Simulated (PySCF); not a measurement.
# One shape, several levels: C2H11BNP (SMILES CN(C)[BH2-][PH3+])

We compute a comparison of 5 runs (HF/STO-3G, HF/3-21G, HF/def2-SVP, BP86/3-21G, B3LYP/6-31G*) of C2H11BNP. Input form: a Python script.

The results are computed with PySCF 2.14.0.

## Step 1: The molecule

C2H11BNP has 16 atoms, charge 0, and is taken as a singlet. SMILES: `CN(C)[BH2-][PH3+]`. The shape is that of a GFN2-xTB optimisation. This is one conformer, not always the lowest.

Bond lengths: C1–N2 1.444 Å, N2–C3 1.444 Å, N2–B4 1.533 Å, B4–P5 1.952 Å, C1–H6 1.097 Å, C1–H7 1.095 Å, C1–H8 1.091 Å, C3–H9 1.097 Å, C3–H10 1.095 Å, C3–H11 1.090 Å, B4–H12 1.180 Å, B4–H13 1.180 Å, P5–H14 1.375 Å, P5–H15 1.437 Å, P5–H16 1.375 Å. Some angles: C1–N2–C3 112.4°, C1–N2–B4 117.4°, C3–N2–B4 117.5°, N2–B4–P5 78.7°, N2–C1–H6 112.0°, N2–C1–H7 110.4°, N2–C1–H8 109.1°, N2–C3–H9 112.0°, N2–C3–H10 110.4°, N2–C3–H11 109.1°.

## Step 2: Energy and gradient at HF/STO-3G (run 1)

geometry.xyz reads:

```xyz
16

C      0.430890     1.495460    -0.528310
N      0.307240     0.129420    -0.076460
C      1.364150    -0.715320    -0.581240
B     -0.150200    -0.097290     1.368890
P     -1.708120    -0.724350     0.373250
H      1.304810     1.994610    -0.092710
H      0.520090     1.530730    -1.618670
H     -0.460180     2.050900    -0.233870
H      2.338820    -0.454740    -0.151190
H      1.433110    -0.631400    -1.670430
H      1.145480    -1.752530    -0.325200
H      0.369650    -0.984530     1.948040
H     -0.404240     0.870090     1.995110
H     -1.331830    -1.690900    -0.529540
H     -3.014330    -1.275210     0.609750
H     -2.145340     0.255060    -0.487430
```

input.py reads:

```python
import pyscf.grad
from pyscf import gto

mol = gto.Mole()
mol.atom = 'geometry.xyz'
mol.max_memory = 1860
mol.verbose = 4
mol.basis = 'sto-3g'
mol.build()

mf = mol.RHF()
mf.conv_tol = 1e-10
mf.kernel()
if not mf.converged:
    mf = mf.newton().run(mf.mo_coeff, mf.mo_occ)

energy = mf.e_tot
print('E(%s) = %.9f' % ('HF', energy))
grad = mf.Gradients().kernel()
dip = mf.dip_moment()
pop, q = mf.mulliken_pop()
```

Command:

```
$ OMP_NUM_THREADS=1 python input.py
```

Standard output:

```text
PySCF version 2.14.0

[... 68 lines left out ...]
converged SCF energy = -496.213208785969
[... 12 lines left out ...]
Dipole moment(X, Y, Z, Debye): -2.33058, -0.92975, -1.77280
[... 57 lines left out ...]
charge of   15H =     -0.05648
```

Wall time 2.2 s (1 thread of Intel Xeon 6975P-C (Granite Rapids), shared host); peak memory 0.12 GiB.

## Step 3: Energy and forces at HF/3-21G (run 2)

job.py reads:

```python
import pyscf.grad
from pyscf import gto, scf

mol = gto.M(
    atom='''
C      0.814264     2.826010    -0.998361
N      0.580599     0.244568    -0.144488
C      2.577870    -1.351759    -1.098384
B     -0.283837    -0.183851     2.586827
P     -3.227879    -1.368823     0.705340
H      2.465734     3.769267    -0.175197
H      0.982828     2.892660    -3.058843
H     -0.869614     3.875639    -0.441950
H      4.419729    -0.859334    -0.285708
H      2.708185    -1.193173    -3.156655
H      2.164643    -3.311802    -0.614539
H      0.698537    -1.860492     3.681262
H     -0.763903     1.644232     3.770211
H     -2.516794    -3.195338    -1.000686
H     -5.696258    -2.409798     1.152261
H     -4.054105     0.481994    -0.921109
''',
    spin=0,
    verbose=3,
    basis='3-21g',
    max_memory=1860,
    unit='bohr',
)

hf = scf.RHF(mol)
hf.conv_tol = 1e-10
hf.kernel()
if not hf.converged:
    hf = hf.newton().run(hf.mo_coeff, hf.mo_occ)

etot = hf.e_tot
print('Final energy', etot)
grad = hf.Gradients().kernel()
hf.analyze()
```

Command:

```
$ OMP_NUM_THREADS=1 python job.py
```

Standard output:

```text
converged SCF energy = -499.30467929209
[... 20 lines left out ...]
MO #11  energy= -0.94973740968832  occ= 2
[... 11 lines left out ...]
MO #23  energy= -0.44286180237986  occ= 2
[... 11 lines left out ...]
MO #35  energy= 0.365553932159045  occ= 0
[... 11 lines left out ...]
MO #47  energy= 0.836536499320912  occ= 0
[... 11 lines left out ...]
MO #59  energy= 1.34730075195319   occ= 0
[... 11 lines left out ...]
MO #71  energy= 3.03090754358686   occ= 0
[... 17 lines left out ...]
Dipole moment(X, Y, Z, Debye): -0.78431, -0.28095, -1.89690
```

Run time: 2.6 s. Hardware: 1 thread of Intel Xeon 6975P-C (Granite Rapids), shared host; peak memory 0.14 GiB.

Runs 3 to 4 aren't shown in full; the table further down has their settings and results.

## Step 4: Energy and forces at B3LYP/6-31G(d) (Cartesian functions) (run 5)

job.py reads:

```python
# CN(C)[BH2-][PH3+]
import pyscf.grad
from pyscf import gto, dft

mol = gto.Mole()
mol.atom = '''
C    0.430890   1.495460  -0.528310
N    0.307240   0.129420  -0.076460
C    1.364150  -0.715320  -0.581240
B   -0.150200  -0.097290   1.368890
P   -1.708120  -0.724350   0.373250
H    1.304810   1.994610  -0.092710
H    0.520090   1.530730  -1.618670
H   -0.460180   2.050900  -0.233870
H    2.338820  -0.454740  -0.151190
H    1.433110  -0.631400  -1.670430
H    1.145480  -1.752530  -0.325200
H    0.369650  -0.984530   1.948040
H   -0.404240   0.870090   1.995110
H   -1.331830  -1.690900  -0.529540
H   -3.014330  -1.275210   0.609750
H   -2.145340   0.255060  -0.487430
'''
mol.max_memory = 1860
mol.cart = True
mol.charge = 0
mol.spin = 0
mol.basis = '6-31g*'
mol.verbose = 4
mol.build()

myscf = dft.RKS(mol, xc='b3lyp')
myscf.conv_tol = 1e-10
myscf.grids.level = 5
myscf.kernel()
if not myscf.converged:
    myscf = myscf.newton().run(myscf.mo_coeff, myscf.mo_occ)

etot = myscf.e_tot
print('E = %.10f Eh' % etot)
grad = myscf.Gradients().kernel()
dip = myscf.dip_moment()
pop, q = myscf.mulliken_pop()
```

Command:

```
$ OMP_NUM_THREADS=1 python job.py
```

Standard output:

```text
PySCF version 2.14.0

[... 85 lines left out ...]
converged SCF energy = -503.759031149635
[... 13 lines left out ...]
Dipole moment(X, Y, Z, Debye): -0.72311, -0.25507, -1.92943
[... 118 lines left out ...]
charge of   15H =      0.05825
```

It took 36 s on 1 thread of Intel Xeon 6975P-C (Granite Rapids), shared host; peak memory 1.1 GiB.

## Step 5: All runs side by side

| run | level | integration grid | Cartesian functions | energy (Eh) | dipole moment (D) | HOMO energy (eV) | LUMO energy (eV) | wall time |
| --- | --- | --- | --- | --- | --- | --- | --- | --- |
| 1 | HF/STO-3G | – | no | -496.213209 | 3.07 | -6.33 | 10.88 | 2.2 s |
| 2 | HF/3-21G | – | no | -499.304679 | 2.07 | -8.60 | 5.00 | 2.6 s |
| 3 | HF/def2-SVP | – | no | -501.742540 | 2.24 | -8.86 | 4.47 | 15 s |
| 4 | BP86/3-21G | 5 | no | -501.129486 | 2.24 | -4.34 | 0.56 | 19 s |
| 5 | B3LYP/6-31G* (Cartesian functions) | 5 | yes | -503.759031 | 2.08 | -5.49 | 1.07 | 36 s |

## Step 6: Summary of results

| quantity | value |
| --- | --- |
| run 5: total energy | -503.75903 Eh |
| run 5: dipole moment | 2.08 D |
| run 5: HOMO energy | -5.49 eV |
| run 5: LUMO energy | 1.07 eV |
| run 5: HOMO–LUMO gap | 6.56 eV |
| run 5: largest force on an atom | 1.410 eV/Å |

**Reading.** The dipole moment (its size) runs from 2.07 D (HF/3-21G) to 3.07 D (HF/STO-3G). The HOMO–LUMO gap runs from 4.90 eV (BP86/3-21G) to 17.21 eV (HF/STO-3G). The two ends differ in method and basis. Totals of different functionals can't be ranked against each other. In run 1 the basis is minimal, so the values are rough. All runs together took 74 s, the longest 36 s.
